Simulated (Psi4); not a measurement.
# AlOF2 (SMILES [O][Al]([F])[F]): UB3LYP/def2-TZVPD (density fitting, sweep point 6)

Aim: the vertical doublet–quartet gap of AlOF2 at UB3LYP/def2-TZVPD (density fitting, sweep point 6), from 2 runs. 

Program for the calculation: Psi4 1.11.

4 further runs of the same task are left out: 4 set aside as unsound or not needed.

### 1 Starting point

AlOF2 has 4 atoms, charge 0, and is taken as a doublet. As SMILES, `[O][Al]([F])[F]`. The coordinates come from a PBE0-D4/def2-TZVP relaxation.

Bond lengths: O1–Al2 1.725 Å, Al2–F3 1.631 Å, Al2–F4 1.631 Å. Angles: O1–Al2–F3 119.0°, O1–Al2–F4 119.0°, F3–Al2–F4 122.1°.

### 2 The energy at UB3LYP/def2-TZVPD (density fitting, sweep point 6)

alf2o.in reads:

```
memory 1600 mb

molecule {
  0 2
  O      1.29049397    -1.72135153     2.38105492
  Al    -0.00113384     0.00812582    -0.06122713
  F     -2.79150343    -0.75891401    -1.11966273
  F      1.60702310     2.35818923    -1.23833753
  units au
  symmetry c1
}

set {
  basis                def2-TZVPD
  reference            uks
  puream               true
  scf_type             df
  dft_radial_points    99
  dft_spherical_points 590
  d_convergence        1e-08
  e_convergence        1e-08
  maxiter              150
}

energy('b3lyp')
```

Started as:

```bash
$ psi4 -n 1 alf2o.in alf2o.out
```

alf2o.out:

```text
[...]
  Running in c1 symmetry.
[...]
  Nuclear repulsion =  149.228779362490968
[...]
  Multiplicity = 2
[...]
  Nalpha       = 20
  Nbeta        = 19
[...]
    Number of basis functions: 163
[...]
   @DF-UKS iter   1:  -517.39755570050102   -7.74198e-01   5.11432e-03 ADIIS/DIIS
[...]
   @DF-UKS iter  12:  -517.61466197793663   -5.45697e-12   2.38643e-09 DIIS
[...]
   @S^2 Observed:                7.531153908E-01
[...]
    Orbital Energies [Eh]
    ---------------------
    Alpha Occupied:
       1A    -56.082684     2A    -24.682955     3A    -24.682952
       4A    -19.208106     5A     -4.191516     6A     -2.748821
       7A     -2.743127     8A     -2.742045     9A     -1.187453
      10A     -1.179497    11A     -0.997712    12A     -0.513332
      13A     -0.481449    14A     -0.457633    15A     -0.454786
      16A     -0.448629    17A     -0.441798    18A     -0.424577
      19A     -0.414443    20A     -0.378014
    Alpha Virtual:
      21A     -0.072188    22A     -0.015270    23A      0.034061
      24A      0.036357    25A      0.047827    26A      0.076851
[...]
  @DF-UKS Final Energy:  -517.61466197793663
   => Energetics <=
    Nuclear Repulsion Energy =            149.2287793624909682
    One-Electron Energy =               -1017.4304635951754108
    Two-Electron Energy =                 389.6002810830564158
    DFT Exchange-Correlation Energy =     -39.0132588283085653
    Empirical Dispersion Energy =           0.0000000000000000
    VV10 Nonlocal Energy =                  0.0000000000000000
    Total Energy =                       -517.6146619779366347
[...]
 Multipole Moments:
 ------------------------------------------------------------------------------------
     Multipole            Electronic (a.u.)      Nuclear  (a.u.)        Total (a.u.)
 ------------------------------------------------------------------------------------
 L = 1.  Multiply by 2.5417464519 to convert [e a0] to [Debye]
 Dipole X            :         -0.5883135            0.5603871           -0.0279264
 Dipole Y            :          0.7877409           -0.7503608            0.0373801
 Dipole Z            :         -1.1123745            1.0596341           -0.0527404
 Magnitude           :                                                    0.0704181
[...]
```

Wall time 21 s (1 thread of Intel Xeon Platinum 8488C (Sapphire Rapids), shared host); peak memory 1.1 GiB.

### 3 The quartet, same level

job.in reads:

```
memory 1600 MB

molecule {
  0 4
  O      1.29049397    -1.72135153     2.38105492
  Al    -0.00113384     0.00812582    -0.06122713
  F     -2.79150343    -0.75891401    -1.11966273
  F      1.60702310     2.35818923    -1.23833753
  units au
  symmetry c1
}

set {
  basis                def2-TZVPD
  reference            uks
  puream               true
  scf_type             df
  dft_radial_points    99
  dft_spherical_points 590
  d_convergence        1e-08
  e_convergence        1e-08
  maxiter              150
}

e, wfn = energy("b3lyp", return_wfn=True)
```

Started as:

```bash
$ psi4 -i job.in -o job.out -n 1
```

job.out:

```text
[...]
  Running in c1 symmetry.
[...]
  Nuclear repulsion =  149.228779362490968
[...]
  Multiplicity = 4
[...]
  Nalpha       = 21
  Nbeta        = 18
[...]
    Number of basis functions: 163
[...]
   @DF-UKS iter   1:  -517.14594418311526   -5.22586e-01   4.94353e-03 ADIIS/DIIS
[...]
   @DF-UKS iter  15:  -517.36930722603211   -5.45697e-12   4.22925e-09 DIIS
[...]
   @S^2 Observed:                3.756925075E+00
[...]
    Orbital Energies [Eh]
    ---------------------
    Alpha Occupied:
       1A    -56.072804     2A    -24.686230     3A    -24.686225
       4A    -19.414965     5A     -4.182747     6A     -2.736318
       7A     -2.736061     8A     -2.733314     9A     -1.194802
      10A     -1.183838    11A     -1.182250    12A     -0.610614
      13A     -0.600894    14A     -0.590971    15A     -0.504136
      16A     -0.480440    17A     -0.459212    18A     -0.450782
      19A     -0.440592    20A     -0.438866    21A     -0.148407
    Alpha Virtual:
      22A     -0.059315    23A      0.003569    24A      0.015144
      25A      0.036543    26A      0.055248    27A      0.061347
[...]
  @DF-UKS Final Energy:  -517.36930722603211
   => Energetics <=
    Nuclear Repulsion Energy =            149.2287793624909682
    One-Electron Energy =               -1016.0057180371877621
    Two-Electron Energy =                 388.3220875954161784
    DFT Exchange-Correlation Energy =     -38.9144561467515118
    Empirical Dispersion Energy =           0.0000000000000000
    VV10 Nonlocal Energy =                  0.0000000000000000
    Total Energy =                       -517.3693072260321060
[...]
 Multipole Moments:
 ------------------------------------------------------------------------------------
     Multipole            Electronic (a.u.)      Nuclear  (a.u.)        Total (a.u.)
 ------------------------------------------------------------------------------------
 L = 1.  Multiply by 2.5417464519 to convert [e a0] to [Debye]
 Dipole X            :         -0.0857316            0.5603871            0.4746555
 Dipole Y            :          0.1148389           -0.7503608           -0.6355219
 Dipole Z            :         -0.1622508            1.0596341            0.8973833
 Magnitude           :                                                    1.1976990
[...]
```

It took 26 s on 1 thread of Intel Xeon Platinum 8488C (Sapphire Rapids), shared host; peak memory 1.1 GiB.

### 4 What came out

At UB3LYP/def2-TZVPD (density fitting, sweep point 6):

| quantity | value |
| --- | --- |
| doublet: total energy | -517.61466 Eh |
| doublet: dipole moment | 0.18 D |
| doublet: HOMO energy (highest over α and β) | -9.61 eV |
| doublet: LUMO energy (lowest over α and β) | -5.70 eV |
| doublet: ⟨S²⟩ | 0.753 |
| quartet: total energy | -517.36931 Eh |
| quartet: dipole moment | 3.04 D |
| quartet: HOMO energy (highest over α and β) | -4.04 eV |
| quartet: ⟨S²⟩ | 3.757 |
| vertical energy of the quartet above the doublet | 6.676 eV |

In words: At this shape the quartet lies 6.68 eV (154 kcal/mol) above the doublet.
